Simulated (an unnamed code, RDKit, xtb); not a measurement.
# Isomers of C5H2ClFO2, a sample narrowed down, part 2 of 2

A sample of isomers of C5H2ClFO2 is drawn. Aim: find which of them has the lowest free energy at 298.15 K, then its properties. The sample is small against all isomers, and the most stable one of this formula need not be in it.

xtb, the unnamed code and PySCF; isolated molecules. Earlier steps stand in the parts before.

## 10. c885b at MP2/def2-TZVPP

Input file input.yaml:

```yaml
crystal:
  periodic: [false, false, false]
  atoms:
    - symbol: C
      position_ang: [-1.617228, 0.669320, -1.119525]
    - symbol: C
      position_ang: [-1.029418, -0.636443, -0.847459]
    - symbol: C
      position_ang: [0.146336, -1.008915, -0.246969]
    - symbol: C
      position_ang: [0.146441, -2.428484, -0.282728]
    - symbol: C
      position_ang: [-1.021154, -2.804770, -0.897870]
    - symbol: Cl
      position_ang: [1.359707, -3.467998, 0.320351]
    - symbol: F
      position_ang: [-0.804799, 1.638562, -0.673591]
    - symbol: O
      position_ang: [-2.648645, 0.909188, -1.648620]
    - symbol: O
      position_ang: [-1.728496, -1.723277, -1.237504]
    - symbol: H
      position_ang: [0.908179, -0.352510, 0.164737]
    - symbol: H
      position_ang: [-1.442792, -3.776056, -1.141108]
basis:
  gaussian: {orbitals: def2-TZVPP}
correlation: {method: mp2, frozen_orbitals: {Cl: 5, C: 1, F: 1, O: 1, H: 0}}
```

On the command line:

```sh
$ dft run input.yaml --threads 4 --pin off --max-ram 7830MiB --events-out events.jsonl --progress --plain --runs-dir runs
```

What it wrote:

```text
Warning: RAYON_NUM_THREADS=4 ignored (pool sized by the plan → 4); use --threads N
Functional definition: HF
  name "HF"
  exchange = exact_x
  correlation = 0
2025 factors; integrals over basis functions are off by at most 8.8e-4 eV
mean field evaluation 1: about -24466.2267 eV, gradient 4.8e1 eV
mean field evaluation 2: about -24466.7908 eV, gradient 4.9e1 eV
mean field evaluation 4: about -24471.9056 eV, gradient 6.3e0 eV
mean field evaluation 8: about -24472.0449 eV, gradient 6.6e-1 eV
mean field evaluation 16: about -24472.0483 eV, gradient 2.0e-6 eV
mean field -24472.04834044 eV, -899.3311887612 hartree, gradient 1.9e-6 eV, S^2 0.000000; 0 other end points of the search recorded, 0 dependent functions left out; unrestricted orbitals would lower it
13 core orbitals not correlated: weight in the atoms' cores, before any rotation towards them, 1.000 or more for the frozen orbitals, at most 0.000 for the correlated occupied ones
reference -24472.04834044 eV, -899.3311887612 hartree; 24, 24 occupied and 281, 281 virtual orbitals, 2025 factors
second order -45.22328408 eV of doubles, -0.00000000 eV of singles
Total energy: -24517.27162453 eV, -900.9931137978 hartree
```

Wall time 9.9 s (4 threads of Arm Neoverse V1, shared host); peak memory 1.1 GiB.

## 11. c116a at CCSD(T)/def2-SVP

Input file input.yaml:

```yaml
crystal:
  periodic: [false, false, false]
  atoms:
    - {symbol: C, position_ang: [-0.405425, 2.439619, -1.128511]}
    - {symbol: C, position_ang: [-0.742446, 1.299436, -0.290571]}
    - {symbol: C, position_ang: [-0.514969, -0.053124, 1.396764]}
    - {symbol: C, position_ang: [-1.593737, -0.526758, 0.704279]}
    - {symbol: C, position_ang: [-1.743769, 0.356809, -0.399498]}
    - {symbol: Cl, position_ang: [-2.933202, 0.251645, -1.606324]}
    - {symbol: F, position_ang: [0.655127, 3.098954, -0.651091]}
    - {symbol: O, position_ang: [-0.966076, 2.782978, -2.115522]}
    - {symbol: O, position_ang: [-0.002625, 1.033225, 0.811766]}
    - {symbol: H, position_ang: [-0.018651, -0.390152, 2.303799]}
    - {symbol: H, position_ang: [-2.209916, -1.390652, 0.938176]}
basis:
  gaussian:
    orbitals: def2-SVP
correlation:
  method: ccsd_t
  frozen_orbitals: {Cl: 5, C: 1, F: 1, O: 1, H: 0}
```

On the command line:

```sh
$ dft run input.yaml --threads 4 --pin off --max-ram 7830MiB --events-out events.jsonl --progress --plain --runs-dir runs
```

What it wrote, shortened:

```text
Warning: RAYON_NUM_THREADS=4 ignored (pool sized by the plan → 4); use --threads N
[... 2 set-up lines as earlier in the session ...]
[...]
1383 factors; integrals over basis functions are off by at most 1.5e-3 eV
[...]
mean field -24453.49495139 eV, -898.6493642895 hartree, gradient 1.5e-6 eV, S^2 0.000000; 0 other end points of the search recorded, 0 dependent functions left out; unrestricted orbitals would lower it
13 core orbitals not correlated: weight in the atoms' cores, before any rotation towards them, 1.000 or more for the frozen orbitals, at most 0.000 for the correlated occupied ones
reference -24453.49495139 eV, -898.6493642895 hartree; 24, 24 occupied and 103, 103 virtual orbitals, 1383 factors
second order -35.79924403 eV of doubles, -0.00000000 eV of singles
cycle   1  -35.37392889 eV  change    4.3e-1 eV  update   1.6e-1
[...]
cycle  11  -36.56293322 eV  change    3.6e-5 eV  update   1.0e-5
perturbative correction -1.34131060 eV, -0.0492922553 hartree
Total energy: -24491.39919522 eV, -900.0423195576 hartree
```

Run time: 35 s. Hardware: 4 threads of Arm Neoverse V1, shared host; peak memory 1.2 GiB.

For c885b, c116a, c668b, c094a, c639a the log finds that unrestricted Hartree-Fock orbitals lie lower, a sign to watch the closed-shell reference there.

## 12. The ranking

Energies in kcal/mol from c885b; G adds the thermal terms to the CCSD(T)/def2-SVP + MP2/def2-TZVPP - MP2/def2-SVP energy. The columns left of the relaxed level are at the tight-binding geometries.

```
label             SMILES     spin  GFN2-xTB  HF/STO-3G  r2SCAN-D4/def2-SVP  PBE0-D3(BJ)/def2-SVP  HF/def2-SVP  MP2/def2-SVP  CCSD(T)/def2-SVP + MP2/def2-TZVPP - MP2/def2-SVP    G  share at equilibrium     T1
c885b  O=C(F)c1cc(Cl)co1  singlet       0.0        0.0                 0.0                   0.0          0.0           0.0                                               0.0  0.0                78.9 %  0.015
c116a    O=C(F)c1occc1Cl  singlet      -0.8        1.5                 0.3                   0.4          1.4           0.5                                               0.7  0.8                21.1 %  0.015
c094a    O=c1occc(F)c1Cl  singlet       4.5        7.0                 4.6                   5.4          5.7          10.6                                               6.0  6.3               < 0.1 %  0.016
c668b  O=C(Cl)c1ccc(F)o1  singlet       2.4       -4.7                 2.6                   3.5          6.6           6.2                                               6.0  6.3               < 0.1 %  0.015
c639a  O=c1cc(F)c(Cl)co1  singlet       4.9        6.8                 5.2                   6.0          5.7          11.3                                               6.7  6.9               < 0.1 %  0.016
```

Lowest found: c885b, `O=C(F)c1cc(Cl)co1`, a singlet. Bond lengths: C1–C2 1.458 Å, C2–C3 1.372 Å, C3–C4 1.420 Å, C4–C5 1.372 Å, C4–Cl6 1.708 Å, C1–F7 1.341 Å, C1–O8 1.184 Å, C2–O9 1.350 Å, C5–O9 1.336 Å, C3–H10 1.087 Å, C5–H11 1.086 Å. Some angles: C1–C2–C3 132.1°, C1–C2–O9 117.3°, C3–C2–O9 110.6°, C2–C1–F7 109.9°, C2–C1–O8 128.0°, F7–C1–O8 122.0°, C2–C3–C4 105.1°, C3–C4–C5 106.6°, C3–C4–Cl6 126.8°, C5–C4–Cl6 126.6°.

```xyz
11

C    -1.6172    0.6693   -1.1195
C    -1.0294   -0.6364   -0.8475
C     0.1463   -1.0089   -0.2470
C     0.1464   -2.4285   -0.2827
C    -1.0212   -2.8048   -0.8979
Cl    1.3597   -3.4680    0.3204
F    -0.8048    1.6386   -0.6736
O    -2.6486    0.9092   -1.6486
O    -1.7285   -1.7233   -1.2375
H     0.9082   -0.3525    0.1647
H    -1.4428   -3.7761   -1.1411
```

## 13. Outcome

This closing draws on all 2 parts.

| quantity | value |
| --- | --- |
| lowest structure found | O=C(F)c1cc(Cl)co1, singlet |
| next finalist | O=C(F)c1occc1Cl, singlet, 0.8 kcal/mol higher in G |
| share at equilibrium, among the finalists | 78.9 % |
| funnel | 16 starts, 16 minima at GFN2-xTB, 13 screening runs, 6 relaxed, 5 ranked |

`O=C(F)c1cc(Cl)co1` comes out lowest. Its margin of 0.8 kcal/mol is inside the likely error of CCSD(T)/def2-SVP + MP2/def2-TZVPP - MP2/def2-SVP with harmonic terms (about 1.5 kcal/mol), so the order of the first two is not settled. r2SCAN-D4/def2-SVP, PBE0-D3(BJ)/def2-SVP, HF/def2-SVP and MP2/def2-SVP already put its bonding pattern lowest among the structures in one piece; GFN2-xTB favours the singlet O=C(F)c1occc1Cl; HF/STO-3G favours the singlet O=C(Cl)c1ccc(F)o1. Lowest found is not proven lowest: the search is finite, and each finalist counts with one conformer. Only 10 drawn patterns were tried, so whole families of isomers are missing, and the result ranks this sample alone.
